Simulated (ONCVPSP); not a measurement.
# An ONCV potential for curium, from input to tests

Task: generate the file, and judge it by its errors in other configurations, its logarithmic derivatives, its ghosts and its cutoff.

Program: ONCVPSP 4.0.1. Reference atom: LDA (Perdew-Wang 92), scalar-relativistic, spherical and spin-unpolarised. All values are calculated.

### 1 Starting point

Typed settings, in words:

| Quantity | Value |
| --- | --- |
| element | curium (Cm, Z = 96) |
| type | optimised norm-conserving Vanderbilt (ONCV) |
| frozen core | [Xe] 4f14 5d10 |
| valence charge | 18 |
| reference configuration | 5f7 6s2 6p6 6d1 7s2 |
| partial waves | 6s+7s: rc 2.25 bohr, ncon 4, nbas 7, qcut 4.9 1/bohr, 2 projectors; 6p: rc 2.65 bohr, ncon 4, nbas 8, qcut 5.6 1/bohr, 2 projectors, debl 1.2 Ha; 6d: rc 2.90 bohr, ncon 3, nbas 6, qcut 3.3 1/bohr, 3 projectors, debl 1.1 Ha; 5f: rc 1.25 bohr, ncon 4, nbas 9, qcut 15.9 1/bohr, 2 projectors, debl 2.8 Ha |
| local potential | polynomial inside 1.15 bohr (lpopt 5, dvloc0 0 Ha) |
| core correction | not asked for |

An earlier all-electron run gives the scale for the radii.

All-electron outer shells of the reference configuration (LDA (PZ), scalar-relativistic, ld1.x):

```json
{"shell": "5d", "level (eV)": "-121.03", "outermost node (bohr)": "0.40", "outermost maximum (bohr)": "0.73"}
{"shell": "6s", "level (eV)": "-56.28", "outermost node (bohr)": "0.71", "outermost maximum (bohr)": "1.23"}
{"shell": "6p", "level (eV)": "-26.10", "outermost node (bohr)": "0.82", "outermost maximum (bohr)": "1.49"}
{"shell": "5f", "level (eV)": "-6.92", "outermost node (bohr)": "0.40", "outermost maximum (bohr)": "0.91"}
{"shell": "7s", "level (eV)": "-4.71", "outermost node (bohr)": "1.60", "outermost maximum (bohr)": "3.23"}
{"shell": "6d", "level (eV)": "-2.18", "outermost node (bohr)": "0.98", "outermost maximum (bohr)": "2.25"}
{"shell": "7p", "level (eV)": "-1.18", "outermost node (bohr)": "2.06", "outermost maximum (bohr)": "4.76"}
```

### 2 Generation

Cm.dat

```
# ATOM AND REFERENCE CONFIGURATION
# atsym  z   nc   nv     iexc    psfile
  Cm 96.00   13    5  -001012      upf
#
#   n    l    f
    1    0    2.00
    2    0    2.00
    2    1    6.00
    3    0    2.00
    3    1    6.00
    3    2   10.00
    4    0    2.00
    4    1    6.00
    4    2   10.00
    4    3   14.00
    5    0    2.00
    5    1    6.00
    5    2   10.00
    5    3    7.00
    6    0    2.00
    6    1    6.00
    6    2    1.00
    7    0    2.00
#
# PSEUDOPOTENTIAL AND OPTIMIZATION
# lmax
    3
#
#   l,   rc,      ep,       ncon, nbas, qcut
    0    2.25    0.00    4    7    4.90
    1    2.65    0.00    4    8    5.60
    2    2.90    0.00    3    6    3.30
    3    1.25    0.00    4    9   15.90
#
# LOCAL POTENTIAL
# lloc, lpopt,  rc(5),   dvloc0
    4    5    1.15    0.00
#
# VANDERBILT-KLEINMAN-BYLANDER PROJECTORs
# l, nproj, debl
    0    2    3.80
    1    2    1.20
    2    3    1.10
    3    2    2.80
#
# MODEL CORE CHARGE
# icmod, fcfact, rcfact
    0    0.00    0.00
#
# LOG DERIVATIVE ANALYSIS
# epsh1, epsh2, depsh
   -4.00    5.00    0.02
#
# OUTPUT GRID
# rlmax, drl
    6.00    0.01
#
# TEST CONFIGURATIONS
# ncnf
    4
# nvcnf
#   n    l    f
    5
    5    3    7.00
    6    0    2.00
    6    1    6.00
    6    2    1.00
    7    0    1.00
#
    5
    5    3    7.00
    6    0    2.00
    6    1    6.00
    6    2    1.00
    7    0    0.00
#
    5
    5    3    7.00
    6    0    2.00
    6    1    6.00
    6    2    0.00
    7    0    0.00
#
    5
    5    3    6.00
    6    0    2.00
    6    1    6.00
    6    2    2.00
    7    0    2.00
#
```

Launch:

```
$ oncvpsp.x < Cm.dat > Cm.out
```

The output, Cm.out (without the consistency checks and plot data):

```text
ONCVPSP  (Optimized Norm-Conservinng Vanderbilt PSeudopotential)
scalar-relativistic version 4.0.1

#   n    l    f        energy (Ha)
    1    0    2.00    -4.7366674E+03
    2    0    2.00    -9.0048388E+02
    2    1    6.00    -7.3572766E+02
    3    0    2.00    -2.3055024E+02
    3    1    6.00    -1.8532851E+02
    3    2   10.00    -1.4883837E+02
    4    0    2.00    -6.0276262E+01
    4    1    6.00    -4.5542826E+01
    4    2   10.00    -3.1678223E+01
    4    3   14.00    -1.7296084E+01
    5    0    2.00    -1.3761167E+01
    5    1    6.00    -9.0925396E+00
    5    2   10.00    -4.4477379E+00
    5    3    7.00    -2.5438686E-01
    6    0    2.00    -2.0683493E+00
    6    1    6.00    -9.5928847E-01
    6    2    1.00    -7.9990890E-02
    7    0    2.00    -1.7289390E-01

Reference configufation results
  iterations    32
  all-electron total energy (Ha)   -3.12103756D+04

Begin loop to  construct optimized pseudo wave functions
and semi-local pseudopoentials for all angular momenta

Calculating optimized projector #   1

 for l=   0

    Fraction of norm inside rc  0.969162
    Optimizing pswf for qcut=   4.89 a_B^-1,  ecut=  11.96 Ha
    Residual kinetic energy error=  3.88D-05 Ha

    Energy error per electron        Cutoff
         Ha          eV             Ha
         0.01000     0.27211        6.44
         0.00100     0.02721        9.13
         0.00010     0.00272       11.32
         0.00001     0.00027       22.38

Calculating optimized projector #   2

 for l=   0

    Fraction of norm inside rc  0.086371
    Optimizing pswf for qcut=   4.89 a_B^-1,  ecut=  11.96 Ha
    Residual kinetic energy error=  6.67D-05 Ha

    Energy error per electron        Cutoff
         Ha          eV             Ha
         0.01000     0.27211        4.53
         0.00100     0.02721        8.98
         0.00010     0.00272       11.62
         0.00001     0.00027       26.39

   Wellstate for l =  1  n =  7
     eigenvalue =   0.2407
     asymptotic potential =   0.7407
     half-point radius =  4.1896

Calculating optimized projector #   1

 for l=   1

    Fraction of norm inside rc  0.939673
    Optimizing pswf for qcut=   5.60 a_B^-1,  ecut=  15.66 Ha
    Residual kinetic energy error=  5.11D-08 Ha

    Energy error per electron        Cutoff
         Ha          eV             Ha
         0.01000     0.27211        4.34
         0.00100     0.02721        5.60
         0.00010     0.00272        9.37
         0.00001     0.00027       12.09

Calculating optimized projector #   2

 for l=   1

    Fraction of norm inside rc  0.182269
    Optimizing pswf for qcut=   5.60 a_B^-1,  ecut=  15.66 Ha
    Residual kinetic energy error=  4.05D-07 Ha

    Energy error per electron        Cutoff
         Ha          eV             Ha
         0.01000     0.27211        3.95
         0.00100     0.02721        5.96
         0.00010     0.00272       11.34
         0.00001     0.00027       13.39

   Wellstate for l =  2  n =  8
     eigenvalue =   1.0200
     asymptotic potential =   1.5200
     half-point radius =  6.2091

   Wellstate for l =  2  n =  9
     eigenvalue =   2.1200
     asymptotic potential =   2.6200
     half-point radius =  5.7133

Calculating optimized projector #   1

 for l=   2

    Fraction of norm inside rc  0.512951
    Optimizing pswf for qcut=   3.30 a_B^-1,  ecut=   5.44 Ha
    Residual kinetic energy error=  4.38D-04 Ha

    Energy error per electron        Cutoff
         Ha          eV             Ha
         0.01000     0.27211        3.65
         0.00100     0.02721        5.10
         0.00010     0.00272        9.81
         0.00001     0.00027       19.05

Calculating optimized projector #   2

 for l=   2

    Fraction of norm inside rc  0.145828
    Optimizing pswf for qcut=   3.30 a_B^-1,  ecut=   5.44 Ha
    Residual kinetic energy error=  2.21D-03 Ha

    Energy error per electron        Cutoff
         Ha          eV             Ha
         0.01000     0.27211        4.51
         0.00100     0.02721        5.87
         0.00010     0.00272       10.33
         0.00001     0.00027       17.55

Calculating optimized projector #   3

 for l=   2

    Fraction of norm inside rc  0.174482
    Optimizing pswf for qcut=   3.30 a_B^-1,  ecut=   5.44 Ha
    Residual kinetic energy error=  6.71D-03 Ha

    Energy error per electron        Cutoff
         Ha          eV             Ha
         0.01000     0.27211        5.26
         0.00100     0.02721        7.03
         0.00010     0.00272       12.37
         0.00001     0.00027       26.65

   Wellstate for l =  3  n =  7
     eigenvalue =   2.5456
     asymptotic potential =   3.0456
     half-point radius =  3.4559

Calculating optimized projector #   1

 for l=   3

    Fraction of norm inside rc  0.604418
    Optimizing pswf for qcut=  15.91 a_B^-1,  ecut= 126.56 Ha
    Residual kinetic energy error=  1.59D-08 Ha

    Energy error per electron        Cutoff
         Ha          eV             Ha
         0.01000     0.27211       62.19
         0.00100     0.02721       77.74
         0.00010     0.00272       90.87
         0.00001     0.00027      101.65

Calculating optimized projector #   2

 for l=   3

    Fraction of norm inside rc  0.062834
    Optimizing pswf for qcut=  15.91 a_B^-1,  ecut= 126.56 Ha
    Residual kinetic energy error=  5.02D-09 Ha

    Energy error per electron        Cutoff
         Ha          eV             Ha
         0.01000     0.27211       55.11
         0.00100     0.02721       72.59
         0.00010     0.00272       87.38
         0.00001     0.00027       99.72

Construct Vanderbilt / Kleinmman-Bylander projectors

B matrix Hermiticity error, ll=   0
   1   2    2.1388E-04

  Orthonormal projector coefficients  1.4847E+01  1.5050E+00

B matrix Hermiticity error, ll=   1
   1   2    1.4320E-04

  Orthonormal projector coefficients  1.0125E+01  7.4854E-01

B matrix Hermiticity error, ll=   2
   1   2   -6.0698E-05
   1   3    1.0250E-04
   2   3    6.2035E-05

  Orthonormal projector coefficients  1.0302E+01  1.6485E+00 -1.0423E+00

B matrix Hermiticity error, ll=   3
   1   2   -5.4080E-04

  Orthonormal projector coefficients -7.0194E+00 -1.8242E+00

Pseudoatom total energy  -96.769858

Diagnostic tests using Vanderbilt-Kleinman-Bylander pseudopotentials
  1 or more projectors used as specified by nproj input data

   l    rcore       rmatch      e in        delta e   norm test  slope test

   0   2.2610852   2.3297367  -2.0683493   0.0000017   1.0001956   1.0001850
   0   2.2610852   2.3297367  -0.1728939   0.0000015   1.0000267   1.0000214

   1   2.6574335   2.7381190  -0.9592885   0.0000053   1.0003495   1.0003531
   1   2.6574335   2.7381190   0.2407115   0.0000058   1.0001265   1.0001265

   2   2.9069136   2.9951738  -0.0799909  -0.0000156   1.0000137   0.9997949
   2   2.9069136   2.9951738   1.0200091   0.0000315   1.0001577   1.0001577
   2   2.9069136   2.9951738   2.1200091   0.0000088   1.0002330   1.0002330

   3   1.2505954   1.2885662  -0.2543869  -0.0000373   1.0002040   1.0000748
   3   1.2505954   1.2885662   2.5456131  -0.0002302   1.0007888   1.0007888

 Testing for bound ghosts
   n   l    E NL Schr. Eq   E Basis Diag.   E Cutoff

       0                       -6.386815     37.39  WARNING - GHOST(-)
   1   0       -2.068348       -2.068338     37.39
   2   0       -0.172892       -0.155419     37.39

       1                       -1.099321     43.14  WARNING - GHOST(-)
   2   1       -0.959283       -0.959278     43.14

   3   2       -0.080006       -0.078025     30.49

   4   3       -0.254424       -0.247507    315.38

 Testing for highly-localized positive-energy ghosts
       l    <radius>/rc     E Basis Diag.   E Cutoff

       2        0.409784        7.154166     30.49  WARNING - GHOST(+)

Test configuration 0

   n   l     f        eae           eps        diff
   1   0  2.0000-4736.66744957
   2   0  2.0000 -900.48388226
   2   1  6.0000 -735.72765825
   3   0  2.0000 -230.55023761
   3   1  6.0000 -185.32850932
   3   2 10.0000 -148.83836721
   4   0  2.0000  -60.27626187
   4   1  6.0000  -45.54282625
   4   2 10.0000  -31.67822337
   4   3 14.0000  -17.29608407
   5   0  2.0000  -13.76116688
   5   1  6.0000   -9.09253961
   5   2 10.0000   -4.44773792
   5   3  7.0000   -0.25438686   -0.25442413   -3.73D-05
   6   0  2.0000   -2.06834934   -2.06834761    1.72D-06
   6   1  6.0000   -0.95928847   -0.95928313    5.35D-06
   6   2  1.0000   -0.07999089   -0.08000650   -1.56D-05
   7   0  2.0000   -0.17289390   -0.17289239    1.52D-06

    Total energies and differences
      AE_ref= -3.12103756D+04  AE_tst= -3.12103756D+04  dif=  0.00D+00
      PS_ref= -9.67698581D+01  PS_tst= -9.67698581D+01  dif= -1.48D-12
      PSP excitation error=  1.48D-12

Test configuration 1

   n   l     f        eae           eps        diff
   1   0  2.0000-4736.90767035
   2   0  2.0000 -900.72309787
   2   1  6.0000 -735.96688342
   3   0  2.0000 -230.78908627
   3   1  6.0000 -185.56735734
   3   2 10.0000 -149.07718957
   4   0  2.0000  -60.51521491
   4   1  6.0000  -45.78178748
   4   2 10.0000  -31.91716935
   4   3 14.0000  -17.53498864
   5   0  2.0000  -14.00006567
   5   1  6.0000   -9.33148654
   5   2 10.0000   -4.68676251
   5   3  7.0000   -0.49315970   -0.49440393   -1.24D-03
   6   0  2.0000   -2.30790466   -2.30862942   -7.25D-04
   6   1  6.0000   -1.19813417   -1.19796779    1.66D-04
   6   2  1.0000   -0.29738338   -0.29717598    2.07D-04
   7   0  1.0000   -0.37418333   -0.37423221   -4.89D-05

    Total energies and differences
      AE_ref= -3.12103756D+04  AE_tst= -3.12101045D+04  dif=  2.71D-01
      PS_ref= -9.67698581D+01  PS_tst= -9.64984850D+01  dif=  2.71D-01
      PSP excitation error= -1.82D-04

Test configuration 2

   n   l     f        eae           eps        diff
   1   0  2.0000-4737.18529059
   2   0  2.0000 -900.99924024
   2   1  6.0000 -736.24304069
   3   0  2.0000 -231.06449231
   3   1  6.0000 -185.84275868
   3   2 10.0000 -149.35257794
   4   0  2.0000  -60.79074057
   4   1  6.0000  -46.05732162
   4   2 10.0000  -32.19268033
   4   3 14.0000  -17.81042179
   5   0  2.0000  -14.27542766
   5   1  6.0000   -9.60691509
   5   2 10.0000   -4.96231652
   5   3  7.0000   -0.76787984   -0.77042819   -2.55D-03
   6   0  2.0000   -2.58394839   -2.58540093   -1.45D-03
   6   1  6.0000   -1.47197761   -1.47167600    3.02D-04
   6   2  1.0000   -0.54360776   -0.54311209    4.96D-04

    Total energies and differences
      AE_ref= -3.12103756D+04  AE_tst= -3.12096216D+04  dif=  7.54D-01
      PS_ref= -9.67698581D+01  PS_tst= -9.60152562D+01  dif=  7.55D-01
      PSP excitation error= -5.32D-04

Test configuration 3

psatom: WARNING lschvkbb convergence error n,l,iter=   3   2   4
ea(ii),et,emin,emax -8.766964E-02 -9.643661E-02 -9.643661E-02 -9.643661E-02
run_config: WARNING for fully non-local PS atom, stg. 1
 WARNING no output for configuration 4

Test configuration 4

   n   l     f        eae           eps        diff
   1   0  2.0000-4736.84799426
   2   0  2.0000 -900.67380138
   2   1  6.0000 -735.91696162
   3   0  2.0000 -230.75331309
   3   1  6.0000 -185.53158773
   3   2 10.0000 -149.04072168
   4   0  2.0000  -60.47674082
   4   1  6.0000  -45.74272128
   4   2 10.0000  -31.87799190
   4   3 14.0000  -17.49734737
   5   0  2.0000  -13.95636043
   5   1  6.0000   -9.28315976
   5   2 10.0000   -4.62874962
   5   3  6.0000   -0.39411746   -0.40195589   -7.84D-03
   6   0  2.0000   -2.18891143   -2.20377333   -1.49D-02
   6   1  6.0000   -1.04812215   -1.05145679   -3.33D-03
   6   2  2.0000   -0.11183132   -0.10925655    2.57D-03
   7   0  2.0000   -0.18833298   -0.18976736   -1.43D-03

    Total energies and differences
      AE_ref= -3.12103756D+04  AE_tst= -3.12101458D+04  dif=  2.30D-01
      PS_ref= -9.67698581D+01  PS_tst= -9.65363807D+01  dif=  2.33D-01
      PSP excitation error= -3.64D-03
```

It took 9.8 s on 1 thread of Intel Xeon Platinum 8259CL at 2.50GHz, shared host.

Partial waves on a coarse radial grid (AE all-electron, PS pseudo):

```tsv
r (bohr)	5f AE	5f PS	6d AE	6d PS
0.145	-0.3779	0.0090	-0.0031	0.0009
0.290	-0.3888	0.1115	0.1473	0.0067
0.435	0.1352	0.3732	-0.0859	0.0216
0.580	0.6087	0.6867	-0.2447	0.0483
0.725	0.8732	0.8987	-0.2312	0.0878
0.870	0.9661	0.9730	-0.1136	0.1396
1.015	0.9553	0.9558	0.0386	0.2015
1.160	0.8917	0.8916	0.1857	0.2701
1.305	0.8064	0.8062	0.3106	0.3415
1.450	0.7159	0.7158	0.4091	0.4112
1.595	0.6289	0.6288	0.4823	0.4748
1.740	0.5492	0.5491	0.5338	0.5284
1.885	0.4780	0.4779	0.5676	0.5689
2.030	0.4155	0.4154	0.5873	0.5951
2.175	0.3611	0.3610	0.5962	0.6070
2.320	0.3140	0.3139	0.5968	0.6069
2.465	0.2733	0.2732	0.5912	0.5979
2.610	0.2382	0.2381	0.5811	0.5839
2.755	0.2079	0.2079	0.5676	0.5681
2.900	0.1818	0.1818	0.5518	0.5518
3.045	0.1592	0.1592	0.5345	0.5345
3.190	0.1397	0.1396	0.5160	0.5160
3.335	0.1227	0.1227	0.4970	0.4970
3.480	0.1079	0.1079	0.4776	0.4776
3.625	0.0951	0.0951	0.4581	0.4581
3.770	0.0839	0.0839	0.4388	0.4387
```

### 3 The configuration tests of the same run

1 test gave no usable energy difference (5f7 6s2 6p6 6d0 7s0).

Energies count from the reference configuration 5f7 6s2 6p6 6d1 7s2; the error is all-electron less pseudo.

| valence configuration | charge | ΔE all-electron (eV) | error AE − PS (meV) |
| --- | --- | --- | --- |
| 5f7 6s2 6p6 6d1 7s1 | +1 | 7.379 | -5.0 |
| 5f7 6s2 6p6 6d1 7s0 | +2 | 20.519 | -14 |
| 5f6 6s2 6p6 6d2 7s2 | 0 | 6.254 | -99 |

### 4 Logarithmic derivatives

Taken from the files of the generation run. The phase is arctan(r·R′/R) of the radial function R, unwrapped, with energies in Ha. A pole is an energy at which the radial function vanishes at the test radius. The pseudo phase is shifted by a multiple of π to meet the all-electron one at the reference energy. Levels narrower than the energy grid can be missing from the poles. The last column is the largest difference on the grid between −0.5 and +0.5 Ha.

```tsv
channel	radius (bohr)	reference (Ha)	poles AE	poles PS	window around the reference with phases within 0.05 rad (Ha)	largest difference near zero (rad)
s	2.29	-0.17	-1.89, 3.38	-1.89, 3.26	below 4.5	0.001
p	2.69	-0.96	-0.78, 2.87	-1.10, -0.78, 2.86	-1.1 to 4.5	0.000
d	2.94	-0.08	0.41, 3.48	0.41, 3.48	the whole range	0.000
f	1.27	-0.25	2.02	2.02	the whole range	0.000
```

Phases (rad) along the scan:

```tsv
E (Ha)	s AE	s PS	f AE	f PS
-3.98	1.341	1.341	1.102	1.102
-3.50	1.304	1.304	1.036	1.035
-3.02	1.233	1.233	0.940	0.940
-2.54	0.970	0.970	0.791	0.791
-2.06	-1.380	-1.380	0.543	0.543
-1.58	-1.713	-1.713	0.123	0.122
-1.10	-1.839	-1.839	-0.431	-0.431
-0.62	-1.985	-1.985	-0.876	-0.876
-0.14	-2.286	-2.286	-1.144	-1.144
0.34	-3.146	-3.146	-1.305	-1.305
0.82	-4.073	-4.075	-1.411	-1.411
1.30	-4.396	-4.398	-1.486	-1.486
1.78	-4.533	-4.535	-1.545	-1.545
2.26	-4.609	-4.613	-1.594	-1.594
2.74	-4.660	-4.666	-1.638	-1.638
3.22	-4.700	-4.709	-1.680	-1.680
3.70	-4.736	-4.750	-1.722	-1.722
4.18	-4.770	-4.799	-1.767	-1.767
4.66	-4.810	-4.875	-1.818	-1.818
```

### 5 Plane-wave cutoff and ghosts

Read off the output, the cutoffs (Ha) at which the residual kinetic energy of the hardest occupied pseudo-wave falls to 1 and 0.1 mHa per electron: 78 Ha and 91 Ha.

The program's own ghost test: GHOST(-) flagged for s at -173.8 eV, p at -29.9 eV; GHOST(+) flagged for d at 194.7 eV.

Cutoff (Ha) at which the first wave of each channel reaches a given error (Ha per electron):

```tsv
error	s	p	d	f
1.0e-02	6.4	4.3	3.6	62.2
3.2e-03	8.1	5.0	4.4	70.2
1.0e-03	9.1	5.6	5.1	77.7
3.2e-04	10.2	6.7	5.9	84.6
1.0e-04	11.3	9.4	9.8	90.9
3.2e-05	12.4	10.9	15.0	96.5
1.0e-05	22.4	12.1	19.0	101.6
```

### 6 Summary of results

| quantity | value |
| --- | --- |
| cutoffs for 1 and 0.1 mHa per electron, occupied waves | 78 Ha and 91 Ha |
| bound ghosts | s at -173.79 eV, p at -29.91 eV |
| GHOST(+) flags | d at 195 eV |
| largest test error (AE − PS) | -99 meV, for 5f6 6s2 6p6 6d2 7s2 (1 test unsolved) |
| largest phase difference near zero energy, channels read | 0.001 rad |

In words: It has a bound ghost (s, p), a state that the atom doesn't have, and that rules the file out. By total energies transferability is fair where solved: the largest error is 99 meV on 6.3 eV, for 5f6 6s2 6p6 6d2 7s2. Of the tests 1 gave no usable energy difference, which is a warning in itself. The potential is very hard: the looser tolerance needs 78 Ha. At the looser tolerance the 5f wave is the slowest; 6s needs 9 Ha. Near zero energy the phases of the channels with partial waves agree within 0.001 rad. The pseudo curves have a pole with no partner nearby in the atom's: p at -1.10 Ha. The program also flags highly localised states, GHOST(+) (d). All of this concerns the isolated atom, not yet a solid.
